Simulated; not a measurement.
# Fe2I: a trial structure relaxed, part 2 of 2

Aim: relax Fe2I from this start, AlB2 type (P6/mmm, No. 191), and see where it ends.

DFT PBE, scalar-relativistic, plane waves, PAW. The steps go on from the part before.

### 4 The same system, input altered

File input.yaml:

```yaml
crystal:
  lattice:
    - [4.097329527, 0.0, 0.0]
    - [-2.0486647635, 3.5483914581, 0.0]
    - [0.0, 0.0, 3.8010518761]
  atoms:
    - { symbol: Fe, position: [0.3333333333, 0.6666666667, 0.5], spin: 2.7 }
    - { symbol: Fe, position: [0.6666666667, 0.3333333333, 0.5], spin: 2.7 }
    - { symbol: I, position: [0.0, 0.0, 0.0], spin: 0.11 }
basis:
  ecutwfc: 420
kpoints:
  mp_grid: { grid: [12, 12, 12] }
hamiltonian:
  xc: pbe
scf:
  occupations: { method: gaussian, width: 0.1 }
  convergence: { dr2_threshold: 1.0e-16 }
  max_iter: 60
output:
  forces: true
  eigenvalues: true
  stress: true
magnetization:
  spin_polarized: true
```

The run is started by

```bash
dft run input.yaml --threads 1 --pin off --max-ram 2560MiB --backend cpu --events-out ev --progress --plain --runs-dir out
```

Output, cut to the lines that bear on the results:

```text
Warning: RAYON_NUM_THREADS=1 ignored (pool sized by the plan → 1); use --threads N
[...]
Pseudopotentials: kind: paw
Pseudopotential: Fe, paw, valence charge 16, recommended cutoff 420 eV (normal), Fe.paw
Pseudopotential: I, paw, valence charge 17, recommended cutoff 420 eV (normal), I.paw
Functional definition: PBE
[...]
Crystal: 3 atoms, lattice volume = 55.263 Å³
Basis set: ecut = 420 eV, 1105 PW (Γ), exchange–correlation on 60×60×54 points (8 copies of the dense FFT grid, shifted against one another)
Bands: 33, of which v1, the nominal top of the filled ones, is band 25 counted from 1 (24 counted from 0)
Symmetry: 24 space group operations
Space group: P6/mmm (ITA 191), of the structure as read, at distance tolerance 3.8e-5 Å
Magnetic group: BNS 191.233 (UNI 1463), of the structure as read, at distance tolerance 3.8e-5 Å
k-points: 133 of 1728
[...]
Starting moments: Σ|m| = 5.51 μB on 3 of 3 sites
[...]
SCF converged after 21 iterations
Magnetization: 5.2881 μB (27.1441 up, 21.8559 down)
Absolute magnetization: 5.4192 μB (∫|ρ↑−ρ↓|, with the PAW one-centre terms)
Spin contamination: 0.1094 ħ² per cell (⟨S²⟩ above its minimum at these occupations)
Per-site moments (μB) at R_I (Å): [(2.5068290611700976, 0.9758076509717358), (2.5068290611700994, 0.9758076509717358), (0.09158273532918774, 1.2517207154625414)]
Free energy (F): -16471.097164 eV
[...]
E sigma→0 (E₀):  -16471.092263 eV
Entropy (-TS):   -0.009802 eV (-3.267 meV/atom)
Fermi energy:    14.308275 eV
[...]
--- Forces (eV/Å), atoms counted from 1 ---
  atom   1  Fe    -0.00000000     0.00000000     0.00000000
  atom   2  Fe     0.00000000    -0.00000000    -0.00000000
  atom   3  I     -0.00000000     0.00000000     0.00000000
[...]
--- Stress (GPa, compression-positive) ---
        0.016495      -0.000000       0.000000
       -0.000000       0.016495       0.000000
        0.000000       0.000000      -0.005364
  P = ⅓ Tr σ = 0.0092 GPa (0.092 kbar)
--- Band table (eV; the first three rows and the last of 266) ---
[...]
```

Wall time 41 s (1 thread of Intel Xeon Platinum 8488C (Sapphire Rapids), shared host); peak memory 0.65 GiB.

### 5 Can this result be trusted?

The program finished normally. Convergence says nothing about whether the input makes sense.

The suspect setting: scf.convergence.dr2_threshold is 1.0e-16. The risk: threshold needlessly tight. Here it did no harm, as the sound run's energy shows (within 1 meV an atom).

To undo it: delete scf.convergence.dr2_threshold (the default then holds).

```
    run     ending  energy change  pressure (GPa)  gap (eV)  abs. moment (μB)  force (eV/Å)  cycles     time
 step 3  converged              0             0.0      0.00              5.42          0.00       -  3.8 min
altered  converged   0.0 meV/atom             0.0      0.00              5.42          0.00      21     41 s
```

Same state: the changed convergence setting leaves the energy within 0.5 meV/atom.

### 6 Second relaxation

File input.yaml:

```yaml
crystal:
  lattice:
    - [4.097329527, 0.0, 0.0]
    - [-2.0486647635, 3.5483914581, 0.0]
    - [0.0, 0.0, 3.8010518761]
  atoms:
    - { symbol: Fe, position: [0.3333333333, 0.6666666667, 0.5], spin: 2.76 }
    - { symbol: Fe, position: [0.6666666667, 0.3333333333, 0.5], spin: 2.76 }
    - { symbol: I, position: [0.0, 0.0, 0.0] }
basis:
  ecutwfc: 420
kpoints:
  mp_grid: { grid: [12, 12, 12] }
hamiltonian:
  xc: pbe
scf:
  occupations: { method: gaussian, width: 0.1 }
output:
  forces: true
  stress: true
  eigenvalues: true
  populations: true
magnetization:
  spin_polarized: true
relax:
  adjacent_minimum: "off"
  f_tol: 0.01
  max_steps: 80
  cell: { stress_tol: 0.05 }
```

The run is started by

```bash
dft run input.yaml --threads 1 --pin off --max-ram 2560MiB --backend cpu --events-out ev --progress --plain --runs-dir out
```

Output, cut to the lines that bear on the results:

```text
Warning: RAYON_NUM_THREADS=1 ignored (pool sized by the plan → 1); use --threads N
[...]
[... 4 set-up lines as earlier in the session ...]
[...]
Crystal: 3 atoms, lattice volume = 55.263 Å³
Basis set: ecut = 420 eV, 1105 PW (Γ), exchange–correlation on 60×60×54 points (8 copies of the dense FFT grid, shifted against one another)
Bands: 33, of which v1, the nominal top of the filled ones, is band 25 counted from 1 (24 counted from 0)
[... 2 set-up lines as earlier in the session ...]
Magnetic group: BNS 191.233 (UNI 1463), of the structure as read, at distance tolerance 3.8e-5 Å
k-points: 133 of 1728
[...]
Starting moments: Σ|m| = 5.52 μB on 2 of 3 sites
[...]
--- Stress (GPa, compression-positive) ---
        0.016490      -0.000000       0.000000
       -0.000000       0.016490       0.000000
        0.000000       0.000000      -0.005363
  P = ⅓ Tr σ = 0.0092 GPa (0.092 kbar)
--- Band table (eV; the first three rows and the last of 266) ---
[...]
--- Relaxed structure (1 steps of the walk, 1 accepted, 1 SCFs on fresh bases) ---
  F+E_penalty+E_count = -16471.09716380 eV   max|allowed force component| = 5.089e-17 eV/Å   (the final SCF, on the basis selected at the relaxed cell)
  cell:  # Å, volume = 55.2632 Å³
    - [4.097329527024204, 0.0, 0.0]
    - [-2.048664763512102, 3.548391458079039, 0.0]
    - [0.0, 0.0, 3.8010518761]
  atoms:
    - { symbol: Fe, position: [0.3333333333333333, 0.6666666666666666, 0.5] }
    - { symbol: Fe, position: [0.6666666666666666, 0.3333333333333333, 0.5] }
    - { symbol: I, position: [0.0, 0.0, 0.0] }
--- Löwdin populations: 3 sites ---
  site symbol       q [e]    m [muB]
     0     Fe     15.7660     2.6188
     1     Fe     15.7660     2.6188
     2      I     17.0059     0.1393
  spilling = 0.009430 (of n_electrons = 49.000000)
```

It took 52 s on 1 thread of Intel Xeon Platinum 8488C (Sapphire Rapids), shared host; peak memory 0.67 GiB.

Step by step:

| step | E - E(step 1) (eV/cell) | largest force component (eV/Å) | pressure (GPa) | volume (Å³) |
| --- | --- | --- | --- | --- |
| 1 | 0.0000 | 0.0000 | 0.01 | 55.26 |
| 2 | 0.0000 | 0.0000 | 0.01 | 55.26 |

Step 1 is the start. Step 2 repeats the geometry before it on a plane-wave basis chosen anew for that cell, so its energy need not be comparable with the rows above.

|  | before | after | change |
| --- | --- | --- | --- |
| a (Å) | 4.097 | 4.097 | 0.0 % |
| b (Å) | 4.097 | 4.097 | 0.0 % |
| c (Å) | 3.801 | 3.801 | 0.0 % |
| volume (Å³/atom) | 18.42 | 18.42 | 0.0 % |
| shortest distance (Å) | 2.366 | 2.366 | 0.0 % |
| space group (0.01 Å) | P6/mmm | P6/mmm | same |

The run keeps the 24 symmetry operations of the start, so it could not have lowered the symmetry.

Per atom:

```
atom  moment in the atom's sphere (μB)  Löwdin electrons
 Fe1                              2.51             15.77
 Fe2                              2.51             15.77
  I3                              0.09             17.01
```

The Löwdin counts miss 0.46 of the 49 electrons, which the atomic orbitals do not span, so they are no charges.

### 7 Results

What follows sums up all 2 parts. Changes of volume or cell count from the first structure of part 1.

Formation energies count from the elements, computed with the same settings in runs not shown here.

```
                          quantity                                                                       value
                              cell  a = 4.097 Å, b = 4.097 Å, c = 3.801 Å, α = 90.00°, β = 90.00°, γ = 120.00°
                       space group                                                            P6/mmm (No. 191)
                            volume                                                               18.42 Å³/atom
                   gap on the mesh                                                                none (metal)
formation energy from the elements                                                              +0.929 eV/atom
                    largest moment                                                                     2.51 μB
```

The space group stayed P6/mmm, and from the first guess the volume went from 20.09 to 18.42 Å³/atom. The formation energy of +0.93 eV/atom is positive, so the elements lie lower than this structure; another structure of the compound can lie lower. The runs treat I without spin-orbit coupling.
